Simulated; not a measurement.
This script for a single point from an input written key by key of C₄H₇FSe, SMILES C=C(C)[Se]CF with the program, Python API holds a mistake.

The script reads `input.yaml`:
```yaml
crystal:
  atoms:
    - { symbol: C, position_ang: [-1.0741, 1.2515, 0.6053] }
    - { symbol: C, position_ang: [-0.7108, 0.2219, -0.1651] }
    - { symbol: C, position_ang: [-1.2512, -1.1525, 0.0928] }
    - { symbol: Se, position_ang: [0.5117, 0.5089, -1.6277] }
    - { symbol: C, position_ang: [2.0525, 0.0914, -0.5118] }
    - { symbol: F, position_ang: [2.1967, 1.0558, 0.4675] }
    - { symbol: H, position_ang: [-0.6828, 2.2456, 0.4148] }
    - { symbol: H, position_ang: [-1.7633, 1.1115, 1.4328] }
    - { symbol: H, position_ang: [-0.8426, -1.8723, -0.6467] }
    - { symbol: H, position_ang: [-0.9611, -1.4866, 1.1113] }
    - { symbol: H, position_ang: [-2.3584, -1.1455, 0.0087] }
    - { symbol: H, position_ang: [1.9193, -0.9035, -0.0385] }
    - { symbol: H, position_ang: [2.9643, 0.0738, -1.1433] }
basis:
  gaussian: { orbitals: def2-SVP }
hamiltonian:
  xc: pbe0
output:
  forces: true
```

The script, `c4h7fse_deck.py`:
```python
"""Run C4H7FSe from an input written out key by key."""

import dft as az
import numpy as np
import pandas as pd


def main() -> None:
    session = az.Session.from_deck("input.yaml")
    report = session.plan(threads=1).execute().report

    print(f"E = {report['free_energy_ev']:.6f} eV = {report['free_energy_ev'] / 27.211386246:.7f} Ha")
    print("converged:", report["converged"], " doubts:", report["published_state_doubts"] or "none")
    symbols = ["C", "C", "C", "Se", "C", "F", "H", "H", "H", "H", "H", "H", "H"]

    forces = np.array(report["forces_ev_ang"])
    print("largest force", round(float(np.linalg.norm(forces, axis=1).max()), 4), "eV/A, rms", round(float(np.sqrt((forces ** 2).mean())), 4))
    charges = report["charge_distribution"]
    table = pd.DataFrame({"atom": symbols, "mulliken": charges["mulliken_charges_e"], "lowdin": charges["lowdin_charges_e"]})
    print(table.round(3).to_string())
    print("dipole (e A):", np.round(charges["dipole_moment_e_ang"], 4) + 0.0)


if __name__ == "__main__":
    main()
```

Output of `python c4h7fse_deck.py`:
```text
Traceback (most recent call last):
  File "c4h7fse_deck.py", line 25, in <module>
    main()
    ~~~~^^
  File "c4h7fse_deck.py", line 9, in main
    session = az.Session.from_deck("input.yaml")
dft.RefusalError: YAML parse error: error: line 2 column 3: crystal: missing field `lattice` (a structure is typed as `lattice` and `atoms`, a molecule's as `atoms` in Å alone, or read from a run's directory, `checkpoint`)
 --> <input>:2:3
  |
1 | crystal:
2 |   atoms:
  |   ^ crystal: missing field `lattice` (a structure is typed as `lattice` and `atoms`, a molecule's as `atoms` in Å alone, or read from a run's directory, `checkpoint`)
3 |     - { symbol: C, position_ang: [-1.0741, 1.2515, 0.6053] }
4 |     - { symbol: C, position_ang: [-0.7108, 0.2219, -0.1651] }
  |
```

Find the fault and give the corrected script.

The fault: periodic left out. The change:

```diff
--- input.yaml
+++ input.yaml
@@ -1,0 +2 @@
+  periodic: [false, false, false]
```

The mended script runs so:

```console
$ python c4h7fse_deck.py
E = -72298.840552 eV = -2656.9333844 Ha
converged: True  doubts: none
largest force 0.775 eV/A, rms 0.282
   atom  mulliken  lowdin
0     C     0.017   0.010
1     C    -0.352  -0.248
2     C    -0.007   0.011
3    Se     0.017   0.255
4     C     0.143  -0.057
5     F    -0.267   0.000
6     H     0.060   0.006
7     H     0.047   0.010
8     H     0.051   0.006
9     H     0.069   0.022
10    H     0.073   0.025
11    H     0.070  -0.021
12    H     0.076  -0.018
dipole (e A): [-0.0749 -0.3215  0.0608]
```

What to keep in mind:
- Total energies depend on the basis set; only differences at equal settings carry meaning.
- The geometry is a force-field or estimated start, not a minimum of this method, and the basis set is short of its limit.
- The Löwdin charges here are taken after orthogonalising the functions within each atom; they differ from plain Löwdin charges, and their signs can be unphysical.
- Run time: 5.5 s on 1 thread of Intel(R) Xeon(R) 6975P-C (Granite Rapids), with other jobs on the host, peak memory 0.44 GiB.

(Lines on the test bed's own set-up are left out of the output.)
